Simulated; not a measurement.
# CaSiN: a trial structure relaxed, part 2 of 3

Aim: relax a trial structure of CaSiN and see where it ends.

DFT PBE, scalar-relativistic, plane waves, PAW. The steps go on from the part before.

**5. Spin check on a coarse mesh**

Contents of input.yaml:

```yaml
crystal:
  lattice:
    - [4.2901797245, 0.0, 0.0]
    - [0.0, 4.2901797245, 0.0]
    - [0.0, 0.0, 4.2712782292]
  atoms:
    - { symbol: Ca, position: [0.5, 0.5, 0.0] }
    - { symbol: Si, position: [0.0, 0.0, 0.0] }
    - { symbol: "N", position: [0.5, 0.5, 0.5], spin: 1.0 }
basis:
  ecutwfc: 420
kpoints:
  mp_grid: { grid: [4, 4, 4] }
hamiltonian:
  xc: pbe
scf:
  occupations: { method: gaussian, width: 0.1 }
  lower_state_search: "off"
output:
  forces: true
  stress: true
  eigenvalues: true
  populations: true
magnetization:
  spin_polarized: true
```

Started as:

```console
dft run input.yaml --threads 1 --pin off --max-ram 2560MiB --backend cpu --events-out ev --progress --plain --runs-dir out
```

The log of the run, cut to the lines that bear on the results:

```text
[...]
SCF converged after 21 iterations
an eigenvalue changed by more than its tolerance at an iteration that met the thresholds in force, so the SCF went on 1 time: the last check found none over its tolerance
Magnetization: 0.8045 μB (9.9022 up, 9.0978 down)
Absolute magnetization: 2.0023 μB (∫|ρ↑−ρ↓|, with the PAW one-centre terms)
Spin contamination: 0.4994 ħ² per cell (⟨S²⟩ above its minimum at these occupations)
[...]
  P = ⅓ Tr σ = 3.1732 GPa (31.732 kbar)
--- Band table (eV; the first three rows and the last of 36) ---
  k-point 0 ↑: bands = ["-35.6358", "-16.8089", "-16.8089", "-16.7868", "-9.9999", "-3.7179", "1.6095", "1.6095", "2.5079", "4.6011", "4.6011", "5.0624", "5.6555", "7.8044"]
[...]
--- Löwdin populations: 3 sites ---
  site symbol       q [e]    m [muB]
     0     Ca      8.3752     0.0114
     1     Si      4.4364    -0.6483
     2      N      5.8788     1.4635
  spilling = 0.016289 (of n_electrons = 19.000000)
```

Wall time 3.5 s (1 thread of Intel Xeon Platinum 8488C (Sapphire Rapids), shared host); peak memory 0.39 GiB.

Per atom:

```
atom  moment in the atom's sphere (μB)  Löwdin electrons
 Ca1                              0.01              8.38
 Si2                             -0.31              4.44
  N3                              1.09              5.88
```

The Löwdin counts miss 0.31 of the 19 electrons, which the atomic orbitals do not span, so they are no charges.

The same cell is solved with trial moments on N. The largest site moment that stays is 1.09 μB and the cell's total 0.80 μB. The workflow keeps spin only above 0.25 μB on a site, so spin is kept from here on.

**6. Full relaxation**

The end of the coarse run is made exact in the group found at a tolerance of 0.06 Å and reduced to its primitive cell.

Contents of input.yaml:

```yaml
crystal:
  lattice:
    - [4.2901797245, 0.0, 0.0]
    - [0.0, 4.2901797245, 0.0]
    - [0.0, 0.0, 4.2712782292]
  atoms:
    - { symbol: Ca, position: [0.5, 0.5, 0.0] }
    - { symbol: Si, position: [0.0, 0.0, 0.0], spin: -0.34 }
    - { symbol: "N", position: [0.5, 0.5, 0.5], spin: 1.2 }
basis:
  ecutwfc: 420
kpoints:
  mp_grid: { grid: [12, 12, 12] }
hamiltonian:
  xc: pbe
scf:
  occupations: { method: gaussian, width: 0.1 }
output:
  forces: true
  stress: true
  eigenvalues: true
  populations: true
  write_density: true
  write_potential: true
  elf: true
  volumetric_format: npy
magnetization:
  spin_polarized: true
relax:
  adjacent_minimum: "off"
  f_tol: 0.01
  max_steps: 80
  cell: { stress_tol: 0.05 }
```

Started as:

```console
dft run input.yaml --threads 1 --pin off --max-ram 2560MiB --backend cpu --events-out ev --progress --plain --runs-dir out
```

The log of the run:

```text
Warning: RAYON_NUM_THREADS=1 ignored (pool sized by the plan → 1); use --threads N
[... 10 set-up lines as earlier in the session ...]
Crystal: 3 atoms, lattice volume = 78.616 Å³
Basis set: ecut = 420 eV, 1543 PW (Γ), exchange–correlation on 60×60×60 points (8 copies of the dense FFT grid, shifted against one another)
Bands: 15, of which v1, the nominal top of the filled ones, is band 10 counted from 1 (9 counted from 0)
[... 1 set-up line as earlier in the session ...]
Space group: P4/mmm (ITA 123), of the structure as read, at distance tolerance 4.3e-5 Å
Magnetic group: BNS 123.339 (UNI 999), of the structure as read, at distance tolerance 4.3e-5 Å
k-points: 196 of 1728
[... 7 set-up lines as earlier in the session ...]
Initial density: superposition of atomic densities (chi_scale 0.1, normalization cell, long waves kept (reshape's long-wave potential 0.01 eV rms))
Starting moments: Σ|m| = 1.54 μB on 2 of 3 sites
[... 2 set-up lines as earlier in the session ...]
SCF iter   1: F=—  HF=-2833.842334 eV  |F-HF|=—  |Δ(HF+E_count)|=         —  Δρ=3.23e-2 (↑2.75e-2 ↓3.23e-2)  dr2=5.77e0  dr2_m=3.47e-2  M=0.583 μB ∫|m|=1.252 μB  β_m=0.30  ethr=3.10e-3  ⟨swp⟩=8.6  Hψ=44237  notcnv=0
preconditioner: auto → Kerker (q_TF=auto, 2.153 Å⁻¹)  [metal: Δε(μ)=0.004 eV  Ē_g=6.612 eV  σ=0.100 eV  W_gap=0.02  n_scr=18 (ndim 8)  ℏωp=13.9 eV  f_vac=0.000  D(μ)=2.69/eV (n_scr^D=18)]
spin=Collinear: Kerker preconditioning applied to the charge; magnetization (m = ρ↑ − ρ↓) channel mixes plain (no charge-response kernel on spin).
SCF iter   2: F=—  HF=-2832.852036 eV  |F-HF|=—  |Δ(HF+E_count)|=   9.90e-1  Δρ=2.05e-2 (↑1.89e-2 ↓2.05e-2)  dr2=2.71e0  dr2_m=5.98e-3  M=0.656 μB ∫|m|=1.338 μB  β_m=0.30  ethr=3.10e-3  ⟨swp⟩=3.6  Hψ=14565  notcnv=0  defer=271
SCF iter   3: F=—  HF=-2832.018541 eV  |F-HF|=—  |Δ(HF+E_count)|=   8.33e-1  Δρ=1.20e-2 (↑6.47e-3 ↓1.20e-2)  dr2=3.69e-1  dr2_m=2.21e-2  M=0.850 μB ∫|m|=1.669 μB  β_m=1.00  ethr=3.10e-3  ⟨swp⟩=4.2  Hψ=16650  notcnv=0  defer=273
SCF iter   4: F=—  HF=-2831.992174 eV  |F-HF|=—  |Δ(HF+E_count)|=   2.64e-2  Δρ=5.89e-3 (↑5.39e-3 ↓5.89e-3)  dr2=1.72e-1  dr2_m=3.33e-3  M=0.813 μB ∫|m|=1.783 μB  β_m=1.00  ethr=1.94e-3  ⟨swp⟩=1.6  Hψ=8930  notcnv=0  defer=240
SCF iter   5: F=—  HF=-2831.965051 eV  |F-HF|=—  |Δ(HF+E_count)|=   2.71e-2  Δρ=8.83e-3 (↑6.35e-3 ↓8.83e-3)  dr2=2.65e-1  dr2_m=2.02e-3  M=0.698 μB ∫|m|=1.702 μB  β_m=0.30  ethr=9.03e-4  ⟨swp⟩=2.6  Hψ=9416  notcnv=0  defer=288
Mixer restart at iter 5: flushing history
spin-set hold released at iteration 5 (site moments contracting): the magnetisation degrees of freedom join the quasi-Newton model from the next iteration; the mixer history was flushed
SCF iter   6: F=—  HF=-2831.948117 eV  |F-HF|=—  |Δ(HF+E_count)|=   1.69e-2  Δρ=4.82e-3 (↑1.76e-3 ↓4.82e-3)  dr2=6.64e-2  dr2_m=3.22e-3  M=0.784 μB ∫|m|=1.899 μB  β_m=0.27  ethr=9.03e-4  ⟨swp⟩=2.0  Hψ=8594  notcnv=0  defer=291
SCF iter   7: F=—  HF=-2831.946758 eV  |F-HF|=—  |Δ(HF+E_count)|=   1.36e-3  Δρ=2.01e-3 (↑2.00e-3 ↓2.01e-3)  dr2=1.74e-2  dr2_m=6.30e-4  M=0.751 μB ∫|m|=1.852 μB  β_m=0.42  ethr=3.49e-4  ⟨swp⟩=1.0  Hψ=6707  notcnv=0  defer=289
SCF iter   8: F=—  HF=-2831.950117 eV  |F-HF|=—  |Δ(HF+E_count)|=   3.36e-3  Δρ=1.17e-3 (↑8.96e-4 ↓1.17e-3)  dr2=5.91e-3  dr2_m=2.68e-4  M=0.730 μB ∫|m|=1.899 μB  β_m=0.68  ethr=9.16e-5  ⟨swp⟩=1.3  Hψ=6112  notcnv=0  defer=289
SCF iter   9: F=—  HF=-2831.951934 eV  |F-HF|=—  |Δ(HF+E_count)|=   1.82e-3  Δρ=2.79e-4 (↑1.80e-4 ↓2.79e-4)  dr2=2.44e-4  dr2_m=1.20e-5  M=0.691 μB ∫|m|=1.946 μB  β_m=0.82  ethr=3.11e-5  ⟨swp⟩=2.1  Hψ=7239  notcnv=0  defer=290
SCF iter  10: F=—  HF=-2831.952058 eV  |F-HF|=—  |Δ(HF+E_count)|=   1.24e-4  Δρ=8.22e-5 (↑5.84e-5 ↓8.22e-5)  dr2=1.07e-5  dr2_m=2.14e-6  M=0.686 μB ∫|m|=1.956 μB  β_m=0.91  ethr=1.29e-6  ⟨swp⟩=2.1  Hψ=8078  notcnv=0  defer=297
SCF iter  11: F=—  HF=-2831.952081 eV  |F-HF|=—  |Δ(HF+E_count)|=   2.24e-5  Δρ=3.10e-5 (↑2.07e-5 ↓3.10e-5)  dr2=5.43e-7  dr2_m=3.60e-7  M=0.684 μB ∫|m|=1.959 μB  β_m=0.95  ethr=5.63e-8  ⟨swp⟩=2.0  Hψ=8841  notcnv=0  defer=300
SCF iter  12: F=—  HF=-2831.952083 eV  |F-HF|=—  |Δ(HF+E_count)|=   2.01e-6  Δρ=1.72e-5 (↑8.13e-6 ↓1.72e-5)  dr2=5.29e-7  dr2_m=7.67e-8  M=0.682 μB ∫|m|=1.960 μB  β_m=0.98  ethr=2.86e-9  ⟨swp⟩=2.3  Hψ=8788  notcnv=0  defer=300
SCF iter  13: F=—  HF=-2831.952083 eV  |F-HF|=—  |Δ(HF+E_count)|=   3.42e-7  Δρ=4.37e-6 (↑3.84e-6 ↓4.37e-6)  dr2=7.30e-9  dr2_m=1.05e-8  M=0.681 μB ∫|m|=1.961 μB  β_m=0.99  ethr=5.26e-10  ⟨swp⟩=10.3  Hψ=42958  notcnv=0
iter 14 did not close the SCF: its close was put off until two iterations running show no level that it waits for move by more than its bar (scf_convergence_deferred on its scf_iter line)
SCF iter  14: F=-2831.952083 eV  HF=-2831.952083 eV  |F-HF|=4.30e-9  |Δ(HF+E_count)|=   7.88e-8  Δρ=2.03e-6 (↑1.74e-6 ↓2.03e-6)  dr2=2.02e-9  dr2_m=2.06e-9  M=0.681 μB ∫|m|=1.961 μB  β_m=0.99  ethr=3.84e-11  ⟨swp⟩=7.3  Hψ=28775  notcnv=0
SCF iter  15: F=-2831.952083 eV  HF=-2831.952083 eV  |F-HF|=8.38e-9  |Δ(HF+E_count)|=   1.35e-8  Δρ=2.79e-6 (↑3.96e-7 ↓2.79e-6)  dr2=1.17e-8  dr2_m=1.74e-9  M=0.680 μB ∫|m|=1.962 μB  ethr=1.06e-11  ⟨swp⟩=4.7  Hψ=27846  notcnv=0
SCF 1 converged in 15 iterations: F = -2831.952083 eV  dr2 = 1.17e-8
relax step   1: F+E_penalty+E_count = -2831.95208301 eV  Δ(F+E_penalty+E_count) = +0.000e0 eV  max|allowed force component| = 2.074e-29 eV/Å  Δτ_max = 0.0000 Å  P = +2.225 GPa  Ω = 78.616 Å³  (15 SCF iters, dr2 threshold 1.00e-7 eV, accepted)
[... from here on, the SCF cycles and remarks between the steps are left out ...]
relax step   2: F+E_penalty+E_count = -2832.01233849 eV  Δ(F+E_penalty+E_count) = -6.026e-2 eV  max|allowed force component| = 1.150e-30 eV/Å  Δτ_max = 0.0000 Å  P = +1.187 GPa  Ω = 80.680 Å³  energy of the carried Pulay correction = -1.541e-3 eV  (10 SCF iters, dr2 threshold 3.00e-7 eV, accepted)
relax step   3: F+E_penalty+E_count = -2832.04734800 eV  Δ(F+E_penalty+E_count) = -3.501e-2 eV  max|allowed force component| = 1.085e-30 eV/Å  Δτ_max = 0.0000 Å  P = +0.284 GPa  Ω = 82.968 Å³  energy of the carried Pulay correction = -3.221e-3 eV  (10 SCF iters, dr2 threshold 3.00e-7 eV, accepted)
relax step   4: F+E_penalty+E_count = -2832.05016194 eV  Δ(F+E_penalty+E_count) = -2.814e-3 eV  max|allowed force component| = 1.085e-30 eV/Å  Δτ_max = 0.0000 Å  P = -0.040 GPa  Ω = 83.657 Å³  energy of the carried Pulay correction = -3.736e-3 eV  (7 SCF iters, dr2 threshold 3.00e-7 eV, accepted)
relax step   5: F+E_penalty+E_count = -2832.05030182 eV  Δ(F+E_penalty+E_count) = -1.399e-4 eV  max|allowed force component| = 1.680e-29 eV/Å  Δτ_max = 0.0000 Å  P = +0.000 GPa  Ω = 83.575 Å³  energy of the carried Pulay correction = -3.674e-3 eV  (7 SCF iters, dr2 threshold 6.89e-8 eV, accepted)
relax step   6: F+E_penalty+E_count = -2832.05806006 eV  Δ(F+E_penalty+E_count) = -7.758e-3 eV  max|allowed force component| = 1.711e-29 eV/Å  Δτ_max = 0.0000 Å  P = +0.128 GPa  Ω = 83.575 Å³  stress off target by 2.86e-1 GPa  SCF on the basis re-selected at this cell (its energy is not comparable with the rows above)  (11 SCF iters)
relax step   7: F+E_penalty+E_count = -2832.05806300 eV  Δ(F+E_penalty+E_count) = -2.941e-6 eV  max|allowed force component| = 3.188e-30 eV/Å  Δτ_max = 0.0000 Å  P = +0.021 GPa  Ω = 83.895 Å³  energy of the carried Pulay correction = -2.432e-4 eV  (7 SCF iters, dr2 threshold 2.04e-7 eV, accepted)
relax step   8: F+E_penalty+E_count = -2832.05831468 eV  Δ(F+E_penalty+E_count) = -2.517e-4 eV  max|allowed force component| = 2.638e-30 eV/Å  Δτ_max = 0.0000 Å  P = +0.022 GPa  Ω = 83.895 Å³  stress off target by 2.58e-2 GPa  SCF on the basis re-selected at this cell (its energy is not comparable with the rows above)  (5 SCF iters)
basis re-selected at this cell: Δ(F+E_penalty+E_count) = -2.517e-4 eV, ΔP = +0.001 GPa vs the last step (what re-selecting the basis moved, of the pressure what is left beyond the Pulay correction that the steps carried, after the strain that the cell walked since its last selection, with what the two solves' SCF thresholds leave and, on support functions, any second-order correction that the steps lacked; it is no measure of the basis error at this ecutwfc). This SCF's stress stands 2.58e-2 GPa from its target on what of the cell is left free (relax.cell.stress_tol is 5.00e-2 GPa) and its largest allowed force component is 2.64e-30 eV/Å (relax.f_tol is 1.00e-2 eV/Å): within both
SCF converged after 5 iterations
Magnetization: 0.7682 μB (9.8841 up, 9.1159 down)
Absolute magnetization: 2.4452 μB (∫|ρ↑−ρ↓|, with the PAW one-centre terms)
Spin contamination: 0.7264 ħ² per cell (⟨S²⟩ above its minimum at these occupations)
Per-site moments (μB) at R_I (Å): [(-0.017961486277062944, 0.9445689561761474), (-0.428346704423044, 1.248406241473333), (1.3167232810603302, 0.9445689561761474)]
Free energy (F): -2832.058315 eV
Harris-Foulkes:  -2832.058315 eV  (|F-HF|=2.36e-11)
Internal energy: -2832.043483 eV  (E = F + TS)
E sigma→0 (E₀):  -2832.050899 eV
Entropy (-TS):   -0.014831 eV (-4.944 meV/atom)
Fermi energy:    2.692284 eV
--- Per-component energies (eV) ---
  E_band       = -194.702395
  E_kinetic    = 437.637729
  E_local      = -1296.548548  (includes V_loc(G=0)·N_el)
  E_nonlocal   = 137.559756
  E_hartree    = 449.266948
  E_xc         = -247.651143
  E_vxc        = -287.428969  (∫ρ·V_xc dr)
  E_paw        = -1496.707056  (= ΣΔE_a)
  E_vpaw       = -84.456239  (= ΣTr[D̂ρ^β])
  E_aug_tail   = 0.000086  (compensation charges beyond the density's cutoff)
  E_ewald      = -815.601254
  E_smearing   = -0.014831  (= −TS)
  E_closure    = -0.000000  (closes the sum)
  Σ components = -2832.058315   (vs F -2832.058315, Δ=0.00e0)
--- Forces (eV/Å), atoms counted from 1 ---
  atom   1  Ca     0.00000000     0.00000000     0.00000000
  atom   2  Si     0.00000000    -0.00000000     0.00000000
  atom   3  N     -0.00000000    -0.00000000     0.00000000
  max |Σ_I F_I| component: 1.58e-30 eV/Å
--- Stress (GPa, compression-positive) ---
        0.020333       0.000000       0.000000
        0.000000       0.020333       0.000000
        0.000000       0.000000       0.025793
  P = ⅓ Tr σ = 0.0222 GPa (0.222 kbar)
--- Band table (eV; the first three rows and the last of 392) ---
  k-point 0 ↑: bands = ["-36.5318", "-17.6744", "-17.6744", "-17.5256", "-10.4780", "-3.9671", "1.0317", "1.0317", "1.5321", "4.2539", "4.2539", "4.4786", "5.1400", "7.2073", "7.9932"]
  k-point 1 ↑: bands = ["-36.5317", "-17.6742", "-17.6742", "-17.5353", "-10.4414", "-3.9604", "1.0202", "1.0202", "1.4436", "4.2461", "4.2461", "4.3046", "5.1551", "7.2116", "8.0565"]
  k-point 2 ↑: bands = ["-36.5314", "-17.6736", "-17.6736", "-17.5616", "-10.3405", "-3.9430", "0.9889", "0.9889", "1.2108", "3.8992", "4.2267", "4.2267", "5.1973", "7.2233", "8.0979"]
  k-point 195 ↓: bands = ["-36.5492", "-17.7459", "-17.7459", "-17.5899", "-7.5700", "-3.7637", "1.4402", "1.8861", "1.8861", "2.3346", "2.3346", "2.6041", "7.2911", "8.5378", "8.5378"]
--- Relaxed structure (6 steps of the walk, 6 accepted, 2 SCFs on fresh bases) ---
  F+E_penalty+E_count = -2832.05831468 eV   max|allowed force component| = 2.638e-30 eV/Å   (the final SCF, on the basis selected at the relaxed cell)
  cell:  # Å, volume = 83.8945 Å³
    - [4.280031607376506, 1.5671229229834011e-34, 0.0]
    - [0.0, 4.280031607376506, 0.0]
    - [0.0, 0.0, 4.579728272369199]
  atoms:
    - { symbol: Ca, position: [0.5, 0.5, 0.0] }
    - { symbol: Si, position: [6.942706701525662e-35, -3.635020610407301e-37, 0.0] }
    - { symbol: N, position: [0.5, 0.5, 0.5] }
--- Löwdin populations: 3 sites ---
  site symbol       q [e]    m [muB]
     0     Ca      8.3922    -0.0026
     1     Si      4.5474    -0.8876
     2      N      5.7778     1.6942
  spilling = 0.014870 (of n_electrons = 19.000000)
```

Wall time 2.9 min (1 thread of Intel Xeon Platinum 8488C (Sapphire Rapids), shared host); peak memory 0.73 GiB.

The steps of the relaxation:

```
step  E - E(step 1) (eV/cell)  largest force component (eV/Å)  pressure (GPa)  volume (Å³)
   1                   0.0000                          0.0000            2.22        78.62
   2                  -0.0603                          0.0000            1.19        80.68
   3                  -0.0953                          0.0000            0.28        82.97
   4                  -0.0981                          0.0000           -0.04        83.66
   5                  -0.0982                          0.0000            0.00        83.57
   6                  -0.1060                          0.0000            0.13        83.57
   7                  -0.1060                          0.0000            0.02        83.89
   8                  -0.1062                          0.0000            0.02        83.89
```

Step 1 is the start. Steps 6, 8 each repeat the geometry before them on a plane-wave basis chosen anew, so the energy can jump there without any move.

|  | before | after | change |
| --- | --- | --- | --- |
| a (Å) | 4.290 | 4.280 | -0.2 % |
| b (Å) | 4.290 | 4.280 | -0.2 % |
| c (Å) | 4.271 | 4.580 | +7.2 % |
| volume (Å³/atom) | 26.21 | 27.96 | +6.7 % |
| shortest distance (Å) | 2.136 | 2.290 | +7.2 % |
| space group (0.01 Å) | P4/mmm | P4/mmm | same |

Forces and stress were held to the start's 16 operations: a distortion of lower symmetry was not tested.

Per atom:

```
atom  moment in the atom's sphere (μB)  Löwdin electrons
 Ca1                             -0.02              8.39
 Si2                             -0.43              4.55
  N3                              1.32              5.78
```

The Löwdin counts miss 0.28 of the 19 electrons, which the atomic orbitals do not span, so they are no charges.

Density in a lattice plane of the grid's cell (edges 4.28 and 4.58 Å, at 0.500 of the third edge), which holds Ca and N.

Ten even steps from '0' (0.01 e/Å³) to '9' (6.94 e/Å³):
```
0000000136898631000000
0000000023565320000000
0000000001222100000000
0000000000010000000000
0000000000000000000000
0000000000000000000000
0000000001111100000000
0000000012343210000000
0000000013454310000000
0000000023454320000000
0000000013454310000000
0000000012343210000000
0000000001111100000000
0000000000000000000000
0000000000000000000000
0000000000010000000000
0000000001222100000000
0000000023565320000000
0000000136898631000000
0000000147999741000000
```
Columns run along the first of these edges and rows up along the second, over one cell in 22 and 20 even steps from the bottom left corner. Atoms in the plane (fractional): Ca at (0.50, 0.00), N at (0.50, 0.50).

ELF in the same plane.

Ten even steps from '0' (0.02) to '9' (0.91):
```
3210004899888998400012
2210002689999986200012
2110000257888752000011
1110000013343310000011
0000000111222111000000
0000013456777654310000
0000135799999997531000
0000247899999998742000
0001257898646898752100
0001357887313788753100
0001257898646898752100
0000247899999998742000
0000135799999997531000
0000013456777654310000
0000000111222111000000
1110000013343310000011
2110000257888752000011
2210002689999986200012
3210004899888998400012
3210015899888998510012
```
Columns run along the first of these edges and rows up along the second, over one cell in 22 and 20 even steps from the bottom left corner. Atoms in the plane (fractional): Ca at (0.50, 0.00), N at (0.50, 0.50).

Both are smooth fields of the valence electrons: close to the nuclei they are not physical.

Spin density (up less down) in a lattice plane of the grid's cell (edges 4.28 and 4.58 Å, at 0.500 of the third edge), which holds Ca and N.

Values in e/Å³, 12 rows by 12 columns:
```
-0.01  0.00  0.00  0.00  0.00  0.00  0.01  0.00  0.00  0.00  0.00  0.00
-0.01  0.00  0.00  0.00  0.00  0.00 -0.01  0.00  0.00  0.00  0.00  0.00
 0.00  0.00  0.00  0.01  0.01  0.01  0.00  0.01  0.01  0.01  0.00  0.00
 0.00  0.00  0.01  0.02  0.06  0.09  0.09  0.09  0.06  0.02  0.01  0.00
 0.00  0.00  0.01  0.06  0.21  0.53  0.45  0.53  0.21  0.06  0.01  0.00
 0.00  0.00  0.02  0.08  0.36  1.11  0.90  1.11  0.36  0.08  0.02  0.00
 0.00  0.00  0.01  0.06  0.21  0.53  0.45  0.53  0.21  0.06  0.01  0.00
 0.00  0.00  0.01  0.02  0.06  0.09  0.09  0.09  0.06  0.02  0.01  0.00
 0.00  0.00  0.00  0.01  0.01  0.01  0.00  0.01  0.01  0.01  0.00  0.00
-0.01  0.00  0.00  0.00  0.00  0.00 -0.01  0.00  0.00  0.00  0.00  0.00
-0.01  0.00  0.00  0.00  0.00  0.00  0.01  0.00  0.00  0.00  0.00  0.00
-0.01  0.00  0.00  0.00 -0.01 -0.02 -0.01 -0.02 -0.01  0.00  0.00  0.00
```
Columns run along the first of these edges and rows up along the second, over one cell in 12 and 12 even steps from the bottom left corner. Atoms in the plane (fractional): Ca at (0.50, 0.00), N at (0.50, 0.50).

The highest ELF values outside the cores: 0.91 in the shell around N, 0.7 Å from N; 0.91 beside Si, off the lines to its neighbours, 1.0 Å from Si; 0.91 on the Si–Ca line, 1.0 Å from Si.

**7. A run with other settings**

Contents of input.yaml:

```yaml
crystal:
  lattice:
    - [4.2800316074, 0.0, 0.0]
    - [0.0, 4.2800316074, 0.0]
    - [0.0, 0.0, 4.5797282724]
  atoms:
    - { symbol: Ca, position: [0.5, 0.5, 0.0] }
    - { symbol: Si, position: [0.0, 0.0, 0.0], spin: -0.34 }
    - { symbol: "N", position: [0.5, 0.5, 0.5], spin: 1.2 }
basis:
  ecutwfc: 420
kpoints:
  mp_grid: { grid: [12, 12, 12] }
hamiltonian:
  xc: pbe
scf:
  occupations: { method: gaussian, width: 0.1 }
  max_iter: 50
output:
  forces: true
  eigenvalues: true
  stress: true
magnetization:
  spin_polarized: true
  initial_magnetization: 40
```

Started as:

```console
dft run input.yaml --threads 1 --pin off --max-ram 2560MiB --backend cpu --events-out ev --progress --plain --runs-dir out
```

The log of the run, cut to the lines that bear on the results:

```text
Warning: RAYON_NUM_THREADS=1 ignored (pool sized by the plan → 1); use --threads N
[...]
[... 5 set-up lines as earlier in the session ...]
[...]
Crystal: 3 atoms, lattice volume = 83.895 Å³
[...]
Fermi energy:    2.692281 eV
[...]
--- Forces (eV/Å), atoms counted from 1 ---
  atom   1  Ca     0.00000000    -0.00000000     0.00000000
  atom   2  Si    -0.00000000     0.00000000     0.00000000
  atom   3  N      0.00000000    -0.00000000     0.00000000
[...]
--- Stress (GPa, compression-positive) ---
        0.020398       0.000000       0.000000
        0.000000       0.020398       0.000000
        0.000000       0.000000       0.025963
  P = ⅓ Tr σ = 0.0223 GPa (0.223 kbar)
--- Band table (eV; the first three rows and the last of 392) ---
[...]
```

It took 47 s on 1 thread of Intel Xeon Platinum 8488C (Sapphire Rapids), shared host; peak memory 0.99 GiB.

**8. Checking the result**

The program finished normally, with warnings (seeded moment not kept). Convergence says nothing about whether the input makes sense.

Look at the input: magnetization.initial_magnetization is 40. What could go wrong: unrealistic starting moment. The run ends with a total moment of 0.77 μB. Here it did no harm, as the sound run's energy shows (within 1 meV an atom).

To undo it: delete magnetization.initial_magnetization (the default then holds).

```
    run     ending  energy change  pressure (GPa)  gap (eV)  abs. moment (μB)  force (eV/Å)  cycles     time
 step 6  converged              0             0.0      0.00              2.45          0.00       -  2.9 min
altered  converged   0.0 meV/atom             0.0      0.00              2.45          0.00      21     47 s
```

The changed input (spin start) leaves the energy the same to the digits printed.

[end of part 2 of 3]
